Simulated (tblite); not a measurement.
# C2H5ClSi (SMILES Cl[SiH]1CC1) at IPEA1-xTB

What is the energy change on altering one bond length of C2H5ClSi at IPEA1-xTB? 

Program for the calculation: tblite 0.8.0.

17 further runs of the same task are left out: 17 set aside as unsound or not needed.

### Step 1. The system as given

C2H5ClSi: 9 atoms, total charge 0, spin state singlet. SMILES: `Cl[SiH]1CC1`. The coordinates come from a GFN2-xTB relaxation.

Bond lengths: Cl1–Si2 2.010 Å, Si2–C3 1.879 Å, Si2–C4 1.879 Å, C3–C4 1.547 Å, Si2–H5 1.446 Å, C3–H6 1.081 Å, C3–H7 1.080 Å, C4–H8 1.082 Å, C4–H9 1.080 Å. Some angles: Cl1–Si2–C3 119.4°, Cl1–Si2–C4 119.3°, C3–Si2–C4 48.6°, Si2–C3–C4 65.7°, Si2–C4–C3 65.7°, Cl1–Si2–H5 112.9°, C3–Si2–H5 121.2°, C4–Si2–H5 121.1°, Si2–C3–H6 120.4°, Si2–C3–H7 120.8°.

### Step 2. Energy and gradient at IPEA1-xTB

run.py reads:

```python
"""IPEA1-xTB energy and gradient with ASE"""
import json
import numpy as np
from ase import Atoms
from ase.units import Bohr
from tblite.ase import TBLite
from ase.units import Debye

system = Atoms(["Cl", "Si", "C", "C", "H", "H", "H", "H", "H"], positions=Bohr * np.array([
    [-1.478219, -0.950778, -4.854706],
    [-0.736766, 1.001423, -1.681629],
    [1.774434, -0.170869, 0.538553],
    [-0.960189, -0.636120, 1.460928],
    [-1.280724, 3.667637, -1.923552],
    [2.852674, -1.847642, 0.089441],
    [2.873725, 1.136595, 1.656780],
    [-1.533040, -2.594726, 1.579490],
    [-1.511894, 0.394461, 3.134697],
]))
start = system.get_positions()

system.calc = TBLite(method="IPEA1-xTB", accuracy=0.1, spin_polarization=1.0, verbosity=0)
print(f"Potential energy: {system.get_potential_energy():.6f} eV")
print(f"Dipole: {np.linalg.norm(system.get_dipole_moment()) / Debye:.4f} D")
print("Charges:", np.round(system.get_charges(), 4))
print("Forces (eV/angstrom):")
for a, F in zip(system, system.get_forces()):
    print(f"{a.symbol:<2} {F[0]:11.6f} {F[1]:11.6f} {F[2]:11.6f}")
json.dump(dict(energy=system.get_potential_energy(), forces=system.get_forces().tolist(), dipole=system.get_dipole_moment().tolist(), charges=system.get_charges().tolist(),
               symbols=system.get_chemical_symbols(), start=start.tolist(), final=system.positions.tolist()), open("results.json", "w"))
```

On the command line:

```sh
$ python run.py
```

What it wrote:

```text
Potential energy: -379.057004 eV
Dipole: 1.7196 D
Charges: [-0.0865  0.1727 -0.0915 -0.0916 -0.0289  0.0336  0.0294  0.0335  0.0293]
Forces (eV/angstrom):
Cl    0.227965    0.721275    1.028465
Si   -0.357555   -0.073139   -1.058664
C     0.567025    0.698908   -1.139968
C    -1.302879    0.361255   -0.496087
H     0.135935   -0.792119   -0.013957
H     0.245278   -0.366885    0.255928
H     0.268869   -0.076808    0.535840
H     0.081117   -0.380622    0.303675
H     0.134244   -0.091865    0.584768
```

Run time: 0.53 s. Hardware: 1 thread of Intel Xeon at 2.50GHz (Skylake/Cascade Lake), shared host.

### Step 3. The distorted shape at the same level

calc.py reads:

```python
import json
import numpy as np
from tblite.interface import Calculator

symbols = ["Cl", "Si", "C", "C", "H", "H", "H", "H", "H"]
numbers = np.array([17, 14, 6, 6, 1, 1, 1, 1, 1])
positions = np.array([  # bohr
    [-1.306364, -0.363196, -4.890275],
    [-0.564911, 1.589005, -1.717198],
    [1.946289, 0.416713, 0.502985],
    [-0.788333, -0.048538, 1.425360],
    [-1.108869, 4.255219, -1.959121],
    [3.024529, -1.260060, 0.053872],
    [3.045581, 1.724177, 1.621211],
    [-1.533040, -2.594726, 1.579490],
    [-1.340039, 0.982043, 3.099128],
])

xtb = Calculator("IPEA1-xTB", numbers, positions, charge=0, uhf=0)
xtb.set("accuracy", 0.1)
xtb.add("spin-polarization", 1.0)
result = xtb.singlepoint()

print(f"E(total): {result.get('energy') * 627.5095:.8f} kcal/mol")
eps = np.atleast_2d(result.get("orbital-energies")) * 27.211386
occ = np.atleast_2d(result.get("orbital-occupations"))
filled = occ.sum(axis=0) if eps.shape[0] == 1 else occ[0]
homo = np.nonzero(filled > 0.5)[0].max()
print(f"HOMO {eps[0, homo]:.4f} eV")
if homo + 1 < eps.shape[1]:
    print(f"LUMO {eps[0, homo + 1]:.4f} eV, gap {eps[0, homo + 1] - eps[0, homo]:.4f} eV")
mu = result.get("dipole") * 2.541746
print(f"dipole: {np.linalg.norm(mu):.4f} D, components " + " ".join(f"{c:.4f}" for c in mu))
q = result.get("charges")
g = result.get("gradient")
print("atom     charge      dE/dx        dE/dy        dE/dz   (Eh/bohr)")
for i, s in enumerate(symbols):
    print(f"{s:<2}{i + 1:<3} {q[i]:9.4f} {g[i, 0]:12.7f} {g[i, 1]:12.7f} {g[i, 2]:12.7f}")
print(f"gradient norm {np.linalg.norm(g):.6f} Eh/bohr")
out = {k: np.asarray(result.get(k)).tolist() for k in ("energy", "gradient", "charges", "dipole", "orbital-energies", "orbital-occupations")}
out.update(symbols=symbols, positions=(positions * 0.529177210903).tolist())
json.dump(out, open("results.json", "w"))
```

On the command line:

```sh
$ python calc.py
```

What it wrote:

```text
------------------------------------------------------------
  cycle        total energy    energy error   density error
------------------------------------------------------------
      1     -13.84627674047  -1.3999674E+01   3.6211927E-01
      2     -13.85955737651  -1.3280636E-02   1.9289929E-01
      3     -13.78658729794   7.2970079E-02   1.3496051E-01
      4     -13.88310604855  -9.6518751E-02   6.6078964E-03
      5     -13.88352863066  -4.2258211E-04   1.5231894E-03
      6     -13.88353370979  -5.0791289E-06   7.4011668E-04
      7     -13.88353745100  -3.7412159E-06   1.8825476E-04
      8     -13.88353759887  -1.4786431E-07   9.4909931E-05
      9     -13.88353763507  -3.6199552E-08   1.1022484E-05
     10     -13.88353763539  -3.2448355E-10   4.5328850E-06
     11     -13.88353763551  -1.1701218E-10   4.3704499E-07
------------------------------------------------------------

 total:                                   0.023 sec
E(total): -8712.05175989 kcal/mol
HOMO -10.4344 eV
LUMO -5.9861 eV, gap 4.4484 eV
dipole: 1.9738 D, components 0.4701 1.4281 1.2788
atom     charge      dE/dx        dE/dy        dE/dz   (Eh/bohr)
Cl1     -0.0860   -0.0044613   -0.0142243   -0.0201786
Si2      0.1779    0.0091925    0.0073808    0.0186680
C 3     -0.0890   -0.0071810   -0.0081342    0.0197081
C 4     -0.0764    0.0522302    0.0948615    0.0077154
H 5     -0.0282   -0.0019579    0.0156999   -0.0001899
H 6      0.0300   -0.0050537    0.0060454   -0.0042136
H 7      0.0316   -0.0051291    0.0023810   -0.0121197
H 8      0.0120   -0.0364924   -0.1147705    0.0015966
H 9      0.0282   -0.0011472    0.0107604   -0.0109863
gradient norm 0.169300 Eh/bohr
```

Wall time 0.37 s (1 thread of Intel Xeon at 2.50GHz (Skylake/Cascade Lake), shared host).

### Step 4. What came out

At IPEA1-xTB:

| quantity | value |
| --- | --- |
| first shape: total energy | -13.93009 Eh |
| first shape: dipole moment | 1.72 D |
| first shape: largest force on an atom | 1.452 eV/Å |
| distorted shape: total energy | -13.88354 Eh |
| distorted shape: dipole moment | 1.97 D |
| distorted shape: HOMO energy | -10.43 eV |
| distorted shape: LUMO energy | -5.99 eV |
| distorted shape: HOMO–LUMO gap | 4.45 eV |
| distorted shape: largest force on an atom | 6.193 eV/Å |
| energy change with the C4–H8 bond stretched from 1.082 to 1.406 Å | 1.267 eV |

With the C4–H8 bond stretched from 1.082 to 1.406 Å the energy rises by 1.27 eV (122 kJ/mol). The first shape isn't relaxed at this level, so the change isn't measured from a minimum. The largest force (first shape) is 1.45 eV/Å: the shape isn't a stationary point for this species at this level. Mulliken charges (distorted shape) run from -0.09 on C3 to +0.18 on Si2.
